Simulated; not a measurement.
# MnFePt2: from a guess to a relaxed structure, part 3 of 3

Aim: relax a trial structure of MnFePt2 and see where it ends.

DFT PBE, scalar-relativistic, plane waves, PAW.

**5. Changed: chi_scale 0.0**

File input.yaml:

```yaml
crystal:
  lattice:
    - [2.712648352, 0.0, 0.0]
    - [0.0, 2.1996636311, 5.7193140458]
    - [0.0, -2.1996636311, 5.7193140458]
  atoms:
    - { symbol: Mn, position: [0.5, 0.4303123742, 0.4303123742], spin: 3.87 }
    - { symbol: Fe, position: [0.5, 0.7925547659, 0.7925547659], spin: 3.4 }
    - { symbol: Pt, position: [0.0, 0.2335643877, 0.2335643877], spin: 0.39 }
    - { symbol: Pt, position: [0.5, 0.0280854821, 0.0280854821], spin: 0.39 }
basis:
  ecutwfc: 420
kpoints:
  mp_grid: { grid: [18, 12, 12] }
hamiltonian:
  xc: pbe
scf:
  occupations: { method: gaussian, width: 0.1 }
  initial_density: { chi_scale: 0.0 }
output:
  forces: true
  eigenvalues: true
  stress: true
magnetization:
  spin_polarized: true
```

Started as:

```bash
> dft run input.yaml --threads 4 --pin off --max-ram 8192MiB --backend cpu --events-out ev --progress --plain --runs-dir out
```

Standard output:

```text
Warning: RAYON_NUM_THREADS=4 ignored (pool sized by the plan → 4); use --threads N
Engine: dft, x86_64-unknown-linux-gnu
Pseudopotentials: kind: paw
Pseudopotential: Mn, paw, valence charge 15, recommended cutoff 420 eV (normal), Mn.paw
Pseudopotential: Fe, paw, valence charge 16, recommended cutoff 420 eV (normal), Fe.paw
Pseudopotential: Pt, paw, valence charge 18, recommended cutoff 420 eV (normal), Pt.paw
Functional definition: PBE
  parameter kappa = 0.804
  parameter beta = 0.06672455060314922
  exchange = pbe_x(kappa = kappa, mu = beta*pi^2/3)
  correlation = pbe_c(beta = beta)
Crystal: 4 atoms, lattice volume = 68.253 Å³
Basis set: ecut = 420 eV, 1341 PW (Γ), exchange–correlation on 40×90×90 points (8 copies of the dense FFT grid, shifted against one another)
Bands: 46, of which v1, the nominal top of the filled ones, is band 34 counted from 1 (33 counted from 0)
Symmetry: 4 space group operations
Space group: Amm2 (ITA 38), of the structure as read, at distance tolerance 4.1e-5 Å
Magnetic group: BNS 38.187 (UNI 285), of the structure as read, at distance tolerance 4.1e-5 Å
k-points: 430 of 2592 (time reversal used)
Non-local potential: Mn, projectors of the file, l = 0: 3, l = 1: 2, l = 2: 3, l = 3: 1
Non-local potential: Fe, projectors of the file, l = 0: 3, l = 1: 2, l = 2: 3, l = 3: 1
Non-local potential: Pt, projectors of the file, l = 0: 3, l = 1: 2, l = 2: 2, l = 3: 1
PAW form: soft (Blöchl's): semilocal exchange-correlation on the pseudo side does not see the compensation charge
PAW one-centre angular grid: Mn, 590 points (default); XC on 64 Gauss nodes
PAW one-centre angular grid: Fe, 590 points (default); XC on 64 Gauss nodes
PAW one-centre angular grid: Pt, 590 points (default); XC on 64 Gauss nodes
Initial density: superposition of atomic densities (chi_scale 0, normalization cell)
Starting moments: Σ|m| = 8.05 μB on 4 of 4 sites
Initial wavefunctions: pseudopotential atomic-orbital guess
Functional: x = pbe(κ = 0.804, μ = 0.2195149727645171), c = pbe(β = 0.06672455060314922)
SCF iter   1: F=—  HF=-33424.048946 eV  |F-HF|=—  |Δ(HF+E_count)|=         —  Δρ=3.92e-2 (↑3.46e-2 ↓3.92e-2)  dr2=4.95e0  dr2_m=1.16e-1  M=7.200 μB ∫|m|=7.304 μB  β_m=0.30  ethr=3.10e-3  ⟨swp⟩=6.1  Hψ=133249  notcnv=0  defer=375
Mixer restart at iter 1: flushing history
preconditioner: auto → Kerker (q_TF=auto, 2.720 Å⁻¹)  [metal: Δε(μ)=0.000 eV  Ē_g=8.292 eV  σ=0.100 eV  W_gap=0.00  n_scr=18 (ndim 8)  ℏωp=26.6 eV  f_vac=0.023  D(μ)=5.67/eV (n_scr^D=74)]
spin=Collinear: Kerker preconditioning applied to the charge; magnetization (m = ρ↑ − ρ↓) channel mixes plain (no charge-response kernel on spin).
SCF iter   2: F=—  HF=-33424.186246 eV  |F-HF|=—  |Δ(HF+E_count)|=   1.37e-1  Δρ=2.87e-2 (↑2.33e-2 ↓2.87e-2)  dr2=3.00e0  dr2_m=4.53e-2  M=7.319 μB ∫|m|=7.454 μB  β_m=0.63  ethr=3.10e-3  ⟨swp⟩=2.0  Hψ=52948  notcnv=0  defer=3625
SCF iter   3: F=—  HF=-33424.636838 eV  |F-HF|=—  |Δ(HF+E_count)|=   4.51e-1  Δρ=1.24e-2 (↑1.24e-2 ↓6.96e-3)  dr2=2.32e-1  dr2_m=2.44e-2  M=7.318 μB ∫|m|=7.550 μB  β_m=0.60  ethr=3.10e-3  ⟨swp⟩=2.8  Hψ=64251  notcnv=0  defer=3626
SCF iter   4: F=—  HF=-33424.592178 eV  |F-HF|=—  |Δ(HF+E_count)|=   4.47e-2  Δρ=7.02e-3 (↑7.02e-3 ↓3.58e-3)  dr2=1.21e-1  dr2_m=8.61e-3  M=7.480 μB ∫|m|=7.720 μB  β_m=0.65  ethr=3.46e-4  ⟨swp⟩=2.1  Hψ=71033  notcnv=0  defer=3603
SCF iter   5: F=—  HF=-33424.587203 eV  |F-HF|=—  |Δ(HF+E_count)|=   4.98e-3  Δρ=3.97e-3 (↑1.93e-3 ↓3.97e-3)  dr2=1.99e-2  dr2_m=3.99e-3  M=7.526 μB ∫|m|=7.777 μB  β_m=0.82  ethr=1.80e-4  ⟨swp⟩=2.6  Hψ=65598  notcnv=0  defer=3603
SCF iter   6: F=—  HF=-33424.590308 eV  |F-HF|=—  |Δ(HF+E_count)|=   3.10e-3  Δρ=2.91e-3 (↑2.91e-3 ↓2.82e-3)  dr2=8.75e-3  dr2_m=4.13e-3  M=7.586 μB ∫|m|=7.839 μB  β_m=0.91  ethr=2.96e-5  ⟨swp⟩=2.0  Hψ=50899  notcnv=0  defer=3603
SCF iter   7: F=—  HF=-33424.589873 eV  |F-HF|=—  |Δ(HF+E_count)|=   4.35e-4  Δρ=3.50e-3 (↑2.82e-3 ↓3.50e-3)  dr2=2.12e-2  dr2_m=2.43e-4  M=7.609 μB ∫|m|=7.867 μB  β_m=0.69  ethr=1.31e-5  ⟨swp⟩=2.0  Hψ=73847  notcnv=0  defer=3600
SCF iter   8: F=—  HF=-33424.588558 eV  |F-HF|=—  |Δ(HF+E_count)|=   1.32e-3  Δρ=5.49e-4 (↑5.12e-4 ↓5.49e-4)  dr2=1.04e-3  dr2_m=3.79e-5  M=7.608 μB ∫|m|=7.867 μB  β_m=0.84  ethr=1.31e-5  ⟨swp⟩=2.0  Hψ=79336  notcnv=0  defer=3573
SCF iter   9: F=—  HF=-33424.588778 eV  |F-HF|=—  |Δ(HF+E_count)|=   2.20e-4  Δρ=3.66e-4 (↑3.66e-4 ↓2.25e-4)  dr2=7.62e-5  dr2_m=4.21e-5  M=7.612 μB ∫|m|=7.873 μB  β_m=0.91  ethr=1.55e-6  ⟨swp⟩=2.0  Hψ=55100  notcnv=0  defer=3575
SCF iter  10: F=—  HF=-33424.588822 eV  |F-HF|=—  |Δ(HF+E_count)|=   4.49e-5  Δρ=2.25e-4 (↑2.25e-4 ↓1.60e-4)  dr2=4.17e-5  dr2_m=1.28e-5  M=7.613 μB ∫|m|=7.873 μB  β_m=0.95  ethr=1.14e-7  ⟨swp⟩=2.3  Hψ=56277  notcnv=0  defer=3575
SCF iter  11: F=—  HF=-33424.588823 eV  |F-HF|=—  |Δ(HF+E_count)|=   9.97e-7  Δρ=5.73e-5 (↑2.14e-5 ↓5.73e-5)  dr2=5.84e-6  dr2_m=4.28e-7  M=7.613 μB ∫|m|=7.874 μB  β_m=0.98  ethr=6.22e-8  ⟨swp⟩=2.0  Hψ=53837  notcnv=0  defer=3574
SCF iter  12: F=—  HF=-33432.995106 eV  |F-HF|=—  |Δ(HF+E_count)|=         —  Δρ=3.03e-1 (↑3.03e-1 ↓2.92e-1)  dr2=7.10e-2  dr2_m=5.53e1  M=0.833 μB ∫|m|=6.991 μB  β_m=1.00  ethr=8.71e-9  ⟨swp⟩=2.0  Hψ=48555  notcnv=0  defer=3574
Mixer restart at iter 12: flushing history
SCF iter  13: F=—  HF=-33424.720218 eV  |F-HF|=—  |Δ(HF+E_count)|=    8.27e0  Δρ=3.49e-2 (↑2.44e-3 ↓3.49e-2)  dr2=6.34e-1  dr2_m=1.87e-1  M=0.730 μB ∫|m|=7.147 μB  β_m=0.98  ethr=7.46e-5  ⟨swp⟩=3.7  Hψ=99097  notcnv=0  defer=3577
SCF iter  14: F=—  HF=-33424.838797 eV  |F-HF|=—  |Δ(HF+E_count)|=   1.19e-1  Δρ=3.36e-2 (↑3.36e-2 ↓2.66e-2)  dr2=1.76e0  dr2_m=1.60e-2  M=0.570 μB ∫|m|=7.326 μB  β_m=0.72  ethr=7.46e-5  ⟨swp⟩=3.7  Hψ=102676  notcnv=0  defer=4171
SCF iter  15: F=—  HF=-33424.578606 eV  |F-HF|=—  |Δ(HF+E_count)|=   2.60e-1  Δρ=6.28e-3 (↑6.28e-3 ↓6.12e-3)  dr2=4.09e-3  dr2_m=2.36e-2  M=0.616 μB ∫|m|=7.269 μB  β_m=0.87  ethr=7.46e-5  ⟨swp⟩=3.3  Hψ=89646  notcnv=0  defer=4345
SCF iter  16: F=—  HF=-33424.581646 eV  |F-HF|=—  |Δ(HF+E_count)|=   3.04e-3  Δρ=2.96e-3 (↑2.96e-3 ↓1.85e-3)  dr2=1.80e-2  dr2_m=7.10e-4  M=0.583 μB ∫|m|=7.320 μB  β_m=0.75  ethr=6.10e-6  ⟨swp⟩=2.0  Hψ=77518  notcnv=0  defer=4317
SCF iter  17: F=—  HF=-33424.579482 eV  |F-HF|=—  |Δ(HF+E_count)|=   2.16e-3  Δρ=1.34e-3 (↑1.34e-3 ↓1.19e-3)  dr2=1.76e-3  dr2_m=6.52e-4  M=0.580 μB ∫|m|=7.293 μB  β_m=0.67  ethr=6.10e-6  ⟨swp⟩=2.0  Hψ=71685  notcnv=0  defer=4310
SCF iter  18: F=—  HF=-33424.579348 eV  |F-HF|=—  |Δ(HF+E_count)|=   1.34e-4  Δρ=7.67e-4 (↑7.67e-4 ↓2.98e-4)  dr2=4.80e-4  dr2_m=6.27e-5  M=0.592 μB ∫|m|=7.282 μB  β_m=0.83  ethr=2.62e-6  ⟨swp⟩=2.0  Hψ=57769  notcnv=0  defer=4310
SCF iter  19: F=—  HF=-33424.579657 eV  |F-HF|=—  |Δ(HF+E_count)|=         —  Δρ=2.28e-4 (↑2.28e-4 ↓9.44e-5)  dr2=3.33e-5  dr2_m=1.06e-5  M=0.596 μB ∫|m|=7.281 μB  ethr=7.17e-7  ⟨swp⟩=2.3  Hψ=58282  notcnv=0  defer=4310
Mixer restart at iter 19: flushing history
SCF iter  20: F=—  HF=-33424.588825 eV  |F-HF|=—  |Δ(HF+E_count)|=         —  Δρ=3.99e-5 (↑2.57e-5 ↓3.99e-5)  dr2=1.92e-6  dr2_m=2.40e-7  M=7.612 μB ∫|m|=7.873 μB  β_m=0.83  ethr=8.71e-9  ⟨swp⟩=3.5  Hψ=107928  notcnv=0  defer=3513
SCF iter  21: F=—  HF=-33424.588825 eV  |F-HF|=—  |Δ(HF+E_count)|=   5.41e-7  Δρ=3.41e-5 (↑3.41e-5 ↓1.25e-5)  dr2=7.67e-7  dr2_m=1.37e-7  M=7.613 μB ∫|m|=7.873 μB  β_m=0.70  ethr=2.86e-9  ⟨swp⟩=2.0  Hψ=69396  notcnv=0  defer=3514
SCF iter  22: F=—  HF=-33424.588825 eV  |F-HF|=—  |Δ(HF+E_count)|=   2.51e-7  Δρ=1.17e-5 (↑5.50e-6 ↓1.17e-5)  dr2=2.77e-7  dr2_m=1.45e-8  M=7.612 μB ∫|m|=7.873 μB  β_m=0.77  ethr=1.15e-9  ⟨swp⟩=2.0  Hψ=62543  notcnv=0  defer=3514
SCF iter  23: F=—  HF=-33424.588825 eV  |F-HF|=—  |Δ(HF+E_count)|=   1.09e-8  Δρ=5.33e-6 (↑3.86e-6 ↓5.33e-6)  dr2=5.97e-8  dr2_m=1.83e-9  M=7.612 μB ∫|m|=7.873 μB  β_m=0.83  ethr=4.13e-10  ⟨swp⟩=2.0  Hψ=45970  notcnv=0  defer=3514
SCF iter  24: F=—  HF=-33424.588825 eV  |F-HF|=—  |Δ(HF+E_count)|=   1.21e-8  Δρ=7.61e-6 (↑5.63e-6 ↓7.61e-6)  dr2=1.43e-7  dr2_m=6.42e-9  M=7.612 μB ∫|m|=7.873 μB  β_m=0.84  ethr=8.92e-11  ⟨swp⟩=2.4  Hψ=57009  notcnv=0  defer=3514
SCF iter  25: F=-33424.588825 eV  HF=-33424.588825 eV  |F-HF|=1.21e-8  |Δ(HF+E_count)|=   4.66e-9  Δρ=2.85e-6 (↑2.56e-6 ↓2.85e-6)  dr2=1.94e-8  dr2_m=1.22e-9  M=7.612 μB ∫|m|=7.873 μB  ethr=8.92e-11  ⟨swp⟩=7.8  Hψ=154328  notcnv=0
SCF 1 converged in 25 iterations: F = -33424.588825 eV  dr2 = 1.94e-8
SCF converged after 25 iterations
Magnetization: 7.6123 μB (37.3061 up, 29.6939 down)
Absolute magnetization: 7.8745 μB (∫|ρ↑−ρ↓|, with the PAW one-centre terms)
Spin contamination: 0.2013 ħ² per cell (⟨S²⟩ above its minimum at these occupations)
Per-site moments (μB) at R_I (Å): [(3.5610785886498135, 1.0179073174084352), (3.101142753482463, 1.1017263074534547), (0.39142968160628766, 1.0839011297218106), (0.2912235672913465, 1.0179073174084352)]
Free energy (F): -33424.588825 eV
Harris-Foulkes:  -33424.588825 eV  (|F-HF|=1.21e-8)
Internal energy: -33424.566374 eV  (E = F + TS)
E sigma→0 (E₀):  -33424.577600 eV
Entropy (-TS):   -0.022451 eV (-5.613 meV/atom)
Fermi energy:    15.954407 eV
--- Per-component energies (eV) ---
  E_band       = -1001.036035
  E_kinetic    = 1921.336502
  E_local      = -8683.011706  (includes V_loc(G=0)·N_el)
  E_nonlocal   = 872.358001
  E_hartree    = 3486.352277
  E_xc         = -751.050105
  E_vxc        = -897.316239  (∫ρ·V_xc dr)
  E_paw        = -21582.033842  (= ΣΔE_a)
  E_vpaw       = -1187.107782  (= ΣTr[D̂ρ^β])
  E_aug_tail   = 0.001236  (compensation charges beyond the density's cutoff)
  E_ewald      = -8688.518737
  E_smearing   = -0.022451  (= −TS)
  E_closure    = -0.000000  (closes the sum)
  Σ components = -33424.588825   (vs F -33424.588825, Δ=0.00e0)
--- Forces (eV/Å), atoms counted from 1 ---
  atom   1  Mn     0.00000000     0.00000000     0.00007314
  atom   2  Fe     0.00000000     0.00000000     0.00027430
  atom   3  Pt     0.00000000     0.00000000    -0.00119789
  atom   4  Pt     0.00000000     0.00000000     0.00083432
  max |Σ_I F_I| component: 1.61e-5 eV/Å
--- Stress (GPa, compression-positive) ---
       -0.005872       0.000000       0.000000
        0.000000      -0.010086       0.000000
        0.000000       0.000000       0.002195
  P = ⅓ Tr σ = -0.0046 GPa (-0.046 kbar)
--- Band table (eV; the first three rows and the last of 860) ---
  k-point 0 ↑: bands = ["-82.7154", "-82.3076", "-72.9962", "-64.9368", "-39.1896", "-39.0415", "-38.8429", "-37.0206", "-36.8696", "-36.8530", "-36.5947", "-36.5503", "-36.3628", "-33.7228", "-33.6503", "-33.6022", "7.3952", "9.5561", "10.6860", "11.3144", "11.5957", "11.7515", "12.0508", "12.3147", "12.8480", "12.9232", "13.0169", "13.1123", "13.3971", "13.5824", "13.6583", "13.7579", "13.8137", "14.4257", "14.7533", "15.2268", "15.4808", "15.7584", "16.6713", "19.0798", "20.0128", "21.9478", "22.4195", "28.7217", "28.8496", "28.9133"]
  k-point 1 ↑: bands = ["-82.7154", "-82.3076", "-72.9962", "-64.9368", "-39.1897", "-39.0411", "-38.8428", "-37.0205", "-36.8702", "-36.8530", "-36.5950", "-36.5495", "-36.3628", "-33.7224", "-33.6511", "-33.6022", "7.4552", "9.5681", "10.6961", "11.2637", "11.5118", "11.8226", "12.0316", "12.2704", "12.8455", "12.9249", "13.0445", "13.1184", "13.3356", "13.6499", "13.7334", "13.7637", "13.8521", "14.4202", "14.7567", "15.1847", "15.4674", "15.7612", "16.7201", "18.5796", "19.5669", "22.4722", "23.0640", "28.0036", "28.9679", "29.0660"]
  k-point 2 ↑: bands = ["-82.7154", "-82.3076", "-72.9962", "-64.9368", "-39.1898", "-39.0399", "-38.8427", "-37.0205", "-36.8717", "-36.8532", "-36.5958", "-36.5475", "-36.3627", "-33.7215", "-33.6534", "-33.6023", "7.6293", "9.6038", "10.7131", "11.1443", "11.4064", "11.7608", "12.0401", "12.3026", "12.8418", "12.8929", "13.0352", "13.1257", "13.3030", "13.6813", "13.6826", "13.9388", "14.0923", "14.4081", "14.7844", "15.0648", "15.4230", "15.7728", "16.8418", "17.6536", "18.7945", "23.5702", "24.2974", "26.9942", "28.8381", "29.0756"]
  k-point 429 ↓: bands = ["-82.4531", "-82.1103", "-69.4584", "-60.9438", "-36.8878", "-36.6809", "-36.5391", "-36.4288", "-36.3658", "-36.3004", "-35.6039", "-35.6007", "-35.5925", "-29.8322", "-29.8017", "-29.7989", "10.2529", "10.6582", "11.2524", "11.8903", "12.4601", "12.7850", "12.8152", "13.2440", "13.5217", "13.8526", "14.4310", "14.9258", "15.8583", "15.9822", "16.8981", "17.0652", "17.3431", "17.3663", "17.7418", "17.8784", "18.3790", "19.0317", "19.7265", "20.4959", "23.7605", "23.9261", "25.3626", "26.1456", "26.8167", "26.8540"]
```

It took 2.7 min on 4 threads of Intel Xeon Platinum 8259CL at 2.50GHz (Skylake/Cascade Lake), shared host; peak memory 2.7 GiB.

```csv
run,ending,energy change,pressure (GPa),gap (eV),abs. moment (μB),force (eV/Å),cycles,time
step 4,converged,0,0.0,0.00,7.87,0.00,-,9.7 min
variant,converged,0.0 meV/atom,0.0,0.00,7.87,0.00,25,2.7 min
```

Same state: the changed start leaves the energy within 0.5 meV/atom.

**6. What came out**

This closing draws on all 3 parts. Changes of volume or cell count from the first structure of part 1.

| quantity | value |
| --- | --- |
| symmetry at the end (tolerance 0.05 Å) | space group Amm2 (No. 38) |
| conventional cell | a = 2.713 Å, b = 4.399 Å, c = 11.439 Å, α = 90.00°, β = 90.00°, γ = 90.00° |
| volume | 17.06 Å³/atom |
| energy over the elements | +0.20 eV/atom |
| gap on the mesh | none (metal) |
| total moment | 7.61 μB/cell |

The space group Amm2 (No. 38) is kept, and the volume per atom shrinks by 0.7 % from the first guess. With a positive formation energy it can't be a ground state. No finished test with a distortion of lower symmetry is shown, so the end may be a saddle point. The runs treat Pt without spin-orbit coupling. Where forces pass 15 eV/Å atoms stand far too close, the PAW spheres overlap strongly and those numbers are rough. 
